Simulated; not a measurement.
# Pt3Au: levels at named points

Aim: the gap, band edges and levels at named points of Pt3Au.

Method: DFT PBEsol, scalar-relativistic, plane waves, PAW.

That is the level of the relaxation; later steps name their own.

**1. The starting structure**

It takes space group P1 (No. 1, triclinic). The conventional cell has a = 6.857 Å, b = 6.857 Å, c = 6.857 Å, α = 109.47°, β = 109.47°, γ = 109.47°. Au (site symmetry 1) has 2 Au at 2.80 Å and 10 Pt at 2.80 Å as nearest neighbours. Around Au (site symmetry 1) lie 3 Au at 2.80 Å and 9 Pt at 2.80 Å. Au (site symmetry 1) is surrounded by 10 Pt at 2.80 Å and 2 Au at 2.80 Å. Pt (site symmetry 1) has 8 Pt at 2.80 Å and 4 Au at 2.80 Å as nearest neighbours. Around Pt (site symmetry 1) lie 10 Pt at 2.80 Å and 2 Au at 2.80 Å. Around Pt (site symmetry 1) lie 3 Au at 2.80 Å and 9 Pt at 2.80 Å. Only part of the 16 independent sites is listed.

As a file:

```cif
data_structure
_symmetry_space_group_name_H-M 'P1'
_symmetry_Int_Tables_number 1
_cell_length_a 6.8569
_cell_length_b 6.8569
_cell_length_c 6.8569
_cell_angle_alpha 109.471
_cell_angle_beta 109.471
_cell_angle_gamma 109.471
_cell_volume 248.18
loop_
_atom_site_label
_atom_site_type_symbol
_atom_site_symmetry_multiplicity
_atom_site_Wyckoff_symbol
_atom_site_fract_x
_atom_site_fract_y
_atom_site_fract_z
_atom_site_occupancy
Au1 Au 1 a 0.00000 0.00000 0.00000 1
Au2 Au 1 a 0.25000 0.00000 0.75000 1
Au3 Au 1 a 0.00000 0.25000 0.75000 1
Au4 Au 1 a 0.50000 0.00000 0.50000 1
Pt1 Pt 1 a 0.25000 0.25000 0.50000 1
Pt2 Pt 1 a 0.00000 0.50000 0.50000 1
Pt3 Pt 1 a 0.75000 0.00000 0.25000 1
Pt4 Pt 1 a 0.50000 0.25000 0.25000 1
Pt5 Pt 1 a 0.25000 0.50000 0.25000 1
Pt6 Pt 1 a 0.00000 0.75000 0.25000 1
Pt7 Pt 1 a 0.75000 0.25000 0.00000 1
Pt8 Pt 1 a 0.50000 0.50000 0.00000 1
Pt9 Pt 1 a 0.25000 0.75000 0.00000 1
Pt10 Pt 1 a 0.75000 0.50000 0.75000 1
Pt11 Pt 1 a 0.50000 0.75000 0.75000 1
Pt12 Pt 1 a 0.75000 0.75000 0.50000 1
```

**2. Probe: one point at the start**

The input, input.yaml:

```yaml
crystal:
  lattice:
    - [-3.95885, -3.95885, 3.95885]
    - [3.95885, 3.95885, 3.95885]
    - [-3.95885, 3.95885, -3.95885]
  atoms:
    - { symbol: Au, position: [0.0, 0.0, 0.0] }
    - { symbol: Au, position: [0.25, 0.0, 0.75] }
    - { symbol: Au, position: [0.0, 0.25, 0.75] }
    - { symbol: Au, position: [0.5, 0.0, 0.5] }
    - { symbol: Pt, position: [0.25, 0.25, 0.5] }
    - { symbol: Pt, position: [0.0, 0.5, 0.5] }
    - { symbol: Pt, position: [0.75, 0.0, 0.25] }
    - { symbol: Pt, position: [0.5, 0.25, 0.25] }
    - { symbol: Pt, position: [0.25, 0.5, 0.25] }
    - { symbol: Pt, position: [0.0, 0.75, 0.25] }
    - { symbol: Pt, position: [0.75, 0.25, 0.0] }
    - { symbol: Pt, position: [0.5, 0.5, 0.0] }
    - { symbol: Pt, position: [0.25, 0.75, 0.0] }
    - { symbol: Pt, position: [0.75, 0.5, 0.75] }
    - { symbol: Pt, position: [0.5, 0.75, 0.75] }
    - { symbol: Pt, position: [0.75, 0.75, 0.5] }
basis:
  ecutwfc: 420
kpoints:
  mp_grid: { grid: [4, 4, 4] }
hamiltonian:
  xc: pbesol
scf:
  occupations: { method: gaussian, width: 0.1 }
output:
  forces: true
  stress: true
  eigenvalues: true
```

Started as:

```console
$ dft run input.yaml --threads 4 --pin off --max-ram 10240MiB --backend cpu --events-out ev --progress --plain --runs-dir out
```

The program printed (excerpt; [...] marks lines left out):

```text
[...]
SCF converged after 7 iterations
Free energy (F): -200633.308529 eV
[...]
E sigma→0 (E₀):  -200633.238455 eV
Entropy (-TS):   -0.140147 eV (-8.759 meV/atom)
Fermi energy:    22.355281 eV
[...]
--- Forces (eV/Å), atoms counted from 1 ---
  atom   1  Au    -0.10223340     0.09555574    -0.21714539
  atom   2  Au    -0.11060209    -0.13160685     0.00079502
  atom   3  Au     0.12928980     0.11245891     0.23217661
  atom   4  Au     0.10542827    -0.09091113    -0.02864822
  atom   5  Pt     0.22040014     0.21789293     0.41487476
  atom   6  Pt     0.17768452    -0.17222373    -0.00921178
  atom   7  Pt     0.19570128    -0.24234758     0.01484086
  atom   8  Pt    -0.23203248     0.18828728     0.40255107
[...]
--- Stress (GPa, compression-positive) ---
       -0.741272      -0.028308      -0.017712
       -0.028308      -0.475653       0.184451
       -0.017712       0.184451      -0.351266
  P = ⅓ Tr σ = -0.5227 GPa (-5.227 kbar)
--- Band table (eV; the first three rows and the last of 36) ---
[...]
```

It took 40 s on 4 threads of Arm Neoverse V1, shared host; peak memory 1.8 GiB.

From the probe: pressure -0.5 GPa, largest force 0.83 eV/Å, gap on this mesh none (metal). With stress or forces this large, a rough relaxation on a coarse mesh goes ahead of the careful one.

**3. Rough relaxation on the coarse mesh**

input.yaml: that of step 2 with these lines changed.

```diff
@@ -34 +34,6 @@
   eigenvalues: true
+relax:
+  adjacent_minimum: "off"
+  f_tol: 0.05
+  max_steps: 80
+  cell: { stress_tol: 0.5 }
```

Started as:

```console
$ dft run input.yaml --threads 4 --pin off --max-ram 10240MiB --backend cpu --events-out ev --progress --plain --runs-dir out
```

The program printed:

```text
Warning: RAYON_NUM_THREADS=4 ignored (pool sized by the plan → 4); use --threads N
Engine: dft, aarch64-unknown-linux-gnu
Pseudopotentials: kind: paw
Pseudopotential: Au, paw, valence charge 19, recommended cutoff 420 eV (normal), Au.paw
Pseudopotential: Pt, paw, valence charge 18, recommended cutoff 420 eV (normal), Pt.paw
Functional definition: PBEsol
  exchange = pbesol_x
  correlation = pbesol_c
Crystal: 16 atoms, lattice volume = 248.180 Å³
Basis set: ecut = 420 eV, 4897 PW (Γ), exchange–correlation on 96×96×96 points (8 copies of the dense FFT grid, shifted against one another)
Bands: 176, of which v1, the nominal top of the filled ones, is band 146 counted from 1 (145 counted from 0)
Symmetry: 1 space group operations
Space group: P1 (ITA 1), of the structure as read, at distance tolerance 6.3e-5 Å
k-points: 36 of 64 (time reversal used)
Non-local potential: Au, projectors of the file, l = 0: 3, l = 1: 2, l = 2: 2, l = 3: 1
Non-local potential: Pt, projectors of the file, l = 0: 3, l = 1: 2, l = 2: 2, l = 3: 1
PAW form: soft (Blöchl's): semilocal exchange-correlation on the pseudo side does not see the compensation charge
PAW frozen core: Au, regenerated for the run's functional, and the local potential with it (the file was generated under x = pbe(κ = 0.804, μ = 0.2195149727645171), c = pbe(β = 0.06672455060314922))
PAW frozen core: Pt, regenerated for the run's functional, and the local potential with it (the file was generated under x = pbe(κ = 0.804, μ = 0.2195149727645171), c = pbe(β = 0.06672455060314922))
PAW one-centre angular grid: Au, 590 points (default); XC on 64 Gauss nodes
PAW one-centre angular grid: Pt, 590 points (default); XC on 64 Gauss nodes
Initial density: superposition of atomic densities (neutral atoms: chi_scale 0, normalization atom), corrected by the library's trained network
Initial wavefunctions: pseudopotential atomic-orbital guess
Functional: x = pbesol(κ = 0.804, μ = 0.12345679012345678), c = pbesol(β = 0.046)
SCF iter   1: F=—  HF=-200633.351140 eV  |F-HF|=—  |Δ(HF+E_count)|=         —  Δρ=9.09e-3  dr2=2.36e-1  ethr=1.77e-3  ⟨swp⟩=5.0  Hψ=19461  notcnv=0  defer=440
preconditioner: auto → Kerker (q_TF=auto, 2.803 Å⁻¹)  [metal: Δε(μ)=0.002 eV  Ē_g=9.226 eV  σ=0.100 eV  W_gap=0.01  n_scr=86 (ndim 8)  ℏωp=30.2 eV  f_vac=0.000  D(μ)=27.18/eV (n_scr^D=368)]
SCF iter   2: F=—  HF=-200633.325063 eV  |F-HF|=—  |Δ(HF+E_count)|=   2.61e-2  Δρ=4.62e-3  dr2=7.60e-2  ethr=8.10e-5  ⟨swp⟩=1.8  Hψ=8920  notcnv=0  defer=476
SCF iter   3: F=—  HF=-200633.309915 eV  |F-HF|=—  |Δ(HF+E_count)|=   1.51e-2  Δρ=7.73e-4  dr2=4.33e-3  ethr=2.60e-5  ⟨swp⟩=2.1  Hψ=8398  notcnv=0  defer=476
SCF iter   4: F=—  HF=-200633.309153 eV  |F-HF|=—  |Δ(HF+E_count)|=   7.62e-4  Δρ=1.75e-4  dr2=2.99e-4  ethr=1.48e-6  ⟨swp⟩=2.0  Hψ=8224  notcnv=0  defer=476
SCF iter   5: F=—  HF=-200633.309095 eV  |F-HF|=—  |Δ(HF+E_count)|=   5.82e-5  Δρ=5.24e-5  dr2=7.50e-6  ethr=1.03e-7  ⟨swp⟩=2.0  Hψ=8440  notcnv=0  defer=476
SCF iter   6: F=—  HF=-200633.308529 eV  |F-HF|=—  |Δ(HF+E_count)|=   5.67e-4  Δρ=1.22e-5  dr2=4.56e-7  ethr=2.57e-9  ⟨swp⟩=2.1  Hψ=10435  notcnv=0  defer=476
SCF iter   7: F=-200633.308529 eV  HF=-200633.308529 eV  |F-HF|=1.35e-8  |Δ(HF+E_count)|=   6.06e-8  Δρ=3.62e-6  dr2=2.96e-8  ethr=3.42e-11  ⟨swp⟩=9.6  Hψ=27501  notcnv=0
SCF 1 converged in 7 iterations: F = -200633.308529 eV  dr2 = 2.96e-8
relax step   1: F+E_penalty+E_count = -200633.30852851 eV  Δ(F+E_penalty+E_count) = +0.000e0 eV  max|allowed force component| = 6.739e-1 eV/Å  Δτ_max = 0.0000 Å  P = -0.523 GPa  Ω = 248.180 Å³  (7 SCF iters, dr2 threshold 1.00e-7 eV, accepted)
[... 13 lines left out ...]
relax step   2: F+E_penalty+E_count = -200633.29281352 eV  Δ(F+E_penalty+E_count) = +1.571e-2 eV  max|allowed force component| = 6.887e-1 eV/Å  Δτ_max = 0.1132 Å  P = +2.299 GPa  Ω = 246.502 Å³  energy of the carried Pulay correction = +6.261e-4 eV  (6 SCF iters, dr2 threshold 1.60e-6 eV, rejected (line search))
[... 11 lines left out ...]
relax step   3: F+E_penalty+E_count = -200633.40200491 eV  Δ(F+E_penalty+E_count) = -9.348e-2 eV  max|allowed force component| = 1.048e-1 eV/Å  Δτ_max = 0.0554 Å  P = -0.609 GPa  Ω = 248.434 Å³  energy of the carried Pulay correction = -9.443e-5 eV  (7 SCF iters, accepted)
[... 12 lines left out ...]
relax step   4: F+E_penalty+E_count = -200633.40612876 eV  Δ(F+E_penalty+E_count) = -4.124e-3 eV  max|allowed force component| = 3.243e-2 eV/Å  Δτ_max = 0.0147 Å  P = +0.458 GPa  Ω = 247.471 Å³  energy of the carried Pulay correction = +2.640e-4 eV  (6 SCF iters, dr2 threshold 1.54e-6 eV, accepted)
[... 11 lines left out ...]
relax step   5: F+E_penalty+E_count = -200633.40698886 eV  Δ(F+E_penalty+E_count) = -8.601e-4 eV  max|allowed force component| = 9.305e-3 eV/Å  Δτ_max = 0.0057 Å  P = -0.027 GPa  Ω = 247.939 Å³  energy of the carried Pulay correction = +8.972e-5 eV  (6 SCF iters, dr2 threshold 7.74e-7 eV, accepted)
[... 15 lines left out ...]
relax step   6: F+E_penalty+E_count = -200633.40689630 eV  Δ(F+E_penalty+E_count) = +9.256e-5 eV  max|allowed force component| = 9.306e-3 eV/Å  Δτ_max = 0.0000 Å  P = -0.027 GPa  Ω = 247.939 Å³  stress off target by 3.79e-2 GPa  SCF on the basis re-selected at this cell (its energy is not comparable with the rows above)  (7 SCF iters)
basis re-selected at this cell: Δ(F+E_penalty+E_count) = +9.256e-5 eV, ΔP = +0.001 GPa vs the last step (what re-selecting the basis moved, of the pressure what is left beyond the Pulay correction that the steps carried, after the strain that the cell walked since its last selection, with what the two solves' SCF thresholds leave and, on support functions, any second-order correction that the steps lacked; it is no measure of the basis error at this ecutwfc). This SCF's stress stands 3.79e-2 GPa from its target on what of the cell is left free (relax.cell.stress_tol is 5.00e-1 GPa) and its largest allowed force component is 9.31e-3 eV/Å (relax.f_tol is 5.00e-2 eV/Å): within both
SCF converged after 7 iterations
Free energy (F): -200633.406896 eV
Harris-Foulkes:  -200633.406896 eV  (|F-HF|=0.00e0)
Internal energy: -200633.274088 eV  (E = F + TS)
E sigma→0 (E₀):  -200633.340492 eV
Entropy (-TS):   -0.132808 eV (-8.300 meV/atom)
Fermi energy:    22.399414 eV
--- Per-component energies (eV) ---
  E_band       = -2394.233481
  E_kinetic    = 10074.548866
  E_local      = -24282.922299  (includes V_loc(G=0)·N_el)
  E_nonlocal   = 2747.035414
  E_hartree    = 9369.658448
  E_xc         = -4031.633243
  E_vxc        = -4729.059510  (∫ρ·V_xc dr)
  E_paw        = -150057.560415  (= ΣΔE_a)
  E_vpaw       = -4943.160768  (= ΣTr[D̂ρ^β])
  E_aug_tail   = 0.007936  (compensation charges beyond the density's cutoff)
  E_ewald      = -44457.090486
  E_core_change = 4.681691  (= ΣΔE_core)
  E_smearing   = -0.132808  (= −TS)
  E_closure    = 0.000000  (closes the sum)
  Σ components = -200633.406896   (vs F -200633.406896, Δ=0.00e0)
--- Forces (eV/Å), atoms counted from 1 ---
  atom   1  Au     0.00181852    -0.00197762     0.00507088
  atom   2  Au     0.00277435     0.00201533    -0.00112766
  atom   3  Au    -0.00335187    -0.00425115    -0.00779984
  atom   4  Au     0.00159924     0.00069804     0.00563316
  atom   5  Pt    -0.00107358    -0.00359980     0.00092394
  atom   6  Pt     0.00388656    -0.00930572    -0.00068176
  atom   7  Pt     0.00162324     0.00608640    -0.00092453
  atom   8  Pt     0.00090169     0.00262190     0.00041395
  atom   9  Pt    -0.00247755    -0.00283804    -0.00053636
  atom  10  Pt    -0.00456521    -0.00093515    -0.00414917
  atom  11  Pt     0.00258781    -0.00323705    -0.00379835
  atom  12  Pt    -0.00191173     0.00759290     0.00880789
  atom  13  Pt     0.00058084     0.00072403    -0.00019112
  atom  14  Pt     0.00084033     0.00041827    -0.00277946
  atom  15  Pt    -0.00003334     0.00107446    -0.00103145
  atom  16  Pt    -0.00319928     0.00491320     0.00216993
  max |Σ_I F_I| component: 2.57e-8 eV/Å
--- Stress (GPa, compression-positive) ---
       -0.037325      -0.001076       0.003090
       -0.001076      -0.035279      -0.003811
        0.003090      -0.003811      -0.008036
  P = ⅓ Tr σ = -0.0269 GPa (-0.269 kbar)
--- Band table (eV; the first three rows and the last of 36) ---
  k-point 0: bands = ["-83.1146", "-83.0922", "-83.0509", "-83.0447", "-75.8893", "-75.8801", "-75.8719", "-75.8668", "-75.8501", "-75.8472", "-75.8397", "-75.8339", "-75.8320", "-75.8246", "-75.8152", "-75.7880", "-34.5566", "-34.5426", "-34.5315", "-34.5194", "-34.5018", "-34.4767", "-34.4593", "-34.4581", "-34.4534", "-34.4388", "-34.4263", "-34.3945", "-30.2537", "-30.2412", "-30.2251", "-30.2060", "-30.1944", "-30.1626", "-30.1536", "-30.1476", "-30.1264", "-30.1238", "-30.1029", "-30.0861", "-30.0733", "-30.0682", "-30.0526", "-30.0458", "-30.0257", "-30.0193", "-30.0142", "-30.0066", "-30.0003", "-29.9974", "-29.9627", "-29.9589", "-29.9507", "-29.9489", "-29.9440", "-29.9330", "-29.9313", "-29.9243", "-29.9190", "-29.9115", "-29.8923", "-29.8864", "-29.8739", "-29.8659", "12.3489", "15.3644", "15.4369", "15.4992", "15.8007", "15.8204", "15.8314", "16.4353", "16.4877", "16.5142", "16.5206", "16.5533", "16.5752", "16.6025", "16.6463", "16.6598", "16.6921", "16.7367", "16.7395", "17.3910", "17.4589", "17.5437", "17.5756", "17.5954", "17.6345", "17.7069", "17.7700", "17.8071", "17.8087", "17.8649", "17.8833", "17.8926", "17.9236", "17.9253", "17.9383", "17.9716", "18.0130", "18.0358", "18.3259", "18.3651", "18.3771", "18.4252", "18.4514", "18.5957", "18.6552", "18.7165", "19.1873", "19.2161", "19.5364", "19.5750", "19.5923", "19.6208", "19.7615", "19.9589", "20.0001", "20.0416", "20.0596", "20.0811", "20.0908", "20.1310", "20.1693", "20.2631", "20.3512", "20.5384", "20.6332", "20.6545", "20.7031", "20.7202", "20.7669", "20.8614", "20.8813", "20.9222", "22.0398", "22.2320", "22.3028", "22.3487", "22.4770", "22.6578", "22.7043", "22.7800", "22.8552", "23.7473", "23.7839", "23.8450", "23.9006", "23.9087", "23.9761", "23.9974", "24.0380", "24.0552", "24.0595", "24.0925", "24.1582", "24.1628", "24.1938", "24.2196", "30.4660", "30.6189", "30.7578", "32.3529", "32.5614", "32.5770", "32.7450", "32.7644", "32.7700", "32.7836", "32.8076", "32.8321", "32.8889", "32.9129", "32.9583", "33.4701"]
[... 3 lines left out ...]
--- Relaxed structure (5 steps of the walk, 4 accepted, 1 SCFs on fresh bases) ---
  F+E_penalty+E_count = -200633.40689630 eV   max|allowed force component| = 9.306e-3 eV/Å   (the final SCF, on the basis selected at the relaxed cell)
  cell:  # Å, volume = 247.9390 Å³
    - [-3.936968984416225, -3.9526147838190533, 3.963551615718202]
    - [3.936432692168887, 3.9688083746290563, 3.979208914280868]
    - [-3.94043063103812, 3.9566127226882863, -3.9630153234708647]
  atoms:
    - { symbol: Au, position: [-0.00012197061800019963, -7.118142211323848e-6, -0.0014263023134021176] }
    - { symbol: Au, position: [0.2503072296139667, -0.0012669803461518303, 0.7488179472582784] }
    - { symbol: Au, position: [-0.001095020013157949, 0.2505752262311971, 0.7486703940300969] }
    - { symbol: Au, position: [0.5005837192981828, 0.0007138900178511303, 0.5022298345981876] }
    - { symbol: Pt, position: [0.25097635975978383, 0.2554354463323568, 0.49856427267417236] }
    - { symbol: Pt, position: [-6.399696656768448e-5, 0.5000109942019884, 0.5001665902076597] }
    - { symbol: Pt, position: [0.748895769165526, -0.002782044317915372, 0.24603690056561456] }
    - { symbol: Pt, position: [0.5044665676095512, 0.25235676525302997, 0.2537557647637708] }
    - { symbol: Pt, position: [0.25095478824705153, 0.5032153962305993, 0.25366633290888796] }
    - { symbol: Pt, position: [-0.0038014386828362223, 0.7478335484432235, 0.24598932693022715] }
    - { symbol: Pt, position: [0.7533779915221046, 0.2577829783692511, 0.010522344449491345] }
    - { symbol: Pt, position: [0.5012860545677345, 0.5010501847838944, -0.0001372981253476769] }
    - { symbol: Pt, position: [0.2527690119359526, 0.7484702251208308, 0.0015517059526745868] }
    - { symbol: Pt, position: [0.7497339483305123, 0.5024950524599088, 0.7513135404056042] }
    - { symbol: Pt, position: [0.4991053874212007, 0.7460405774854302, 0.7510903887423342] }
    - { symbol: Pt, position: [0.7426255988089956, 0.7380758578767176, 0.48918825695174994] }
```

Wall time 5.2 min (4 threads of Arm Neoverse V1, shared host); peak memory 1.9 GiB.

Relaxation path:

| step | E - E(step 1) (eV/cell) | largest force component (eV/Å) | pressure (GPa) | volume (Å³) |
| --- | --- | --- | --- | --- |
| 1 | 0.0000 | 0.6739 | -0.52 | 248.18 |
| 2 | 0.0157 | 0.6887 | 2.30 | 246.50 |
| 3 | -0.0935 | 0.1048 | -0.61 | 248.43 |
| 4 | -0.0976 | 0.0324 | 0.46 | 247.47 |
| 5 | -0.0985 | 0.0093 | -0.03 | 247.94 |
| 6 | -0.0984 | 0.0093 | -0.03 | 247.94 |

Step 1 is the start. Step 6 repeats the geometry before it on a plane-wave basis chosen anew for that cell, so its energy need not be comparable with the rows above. Step 2 was tried and not accepted.

|  | before | after | change |
| --- | --- | --- | --- |
| a (Å) | 6.857 | 6.843 | -0.2 % |
| b (Å) | 6.857 | 6.862 | +0.1 % |
| c (Å) | 6.857 | 6.847 | -0.1 % |
| α (°) | 109.47 | 109.36 | -0.1 % |
| β (°) | 109.47 | 109.75 | +0.3 % |
| γ (°) | 109.47 | 109.16 | -0.3 % |
| volume (Å³/atom) | 15.51 | 15.50 | -0.1 % |
| shortest distance (Å) | 2.799 | 2.731 | -2.4 % |
| space group (0.01 Å) | P1 | P1 | same |

(Continued in part 2 of 3.)
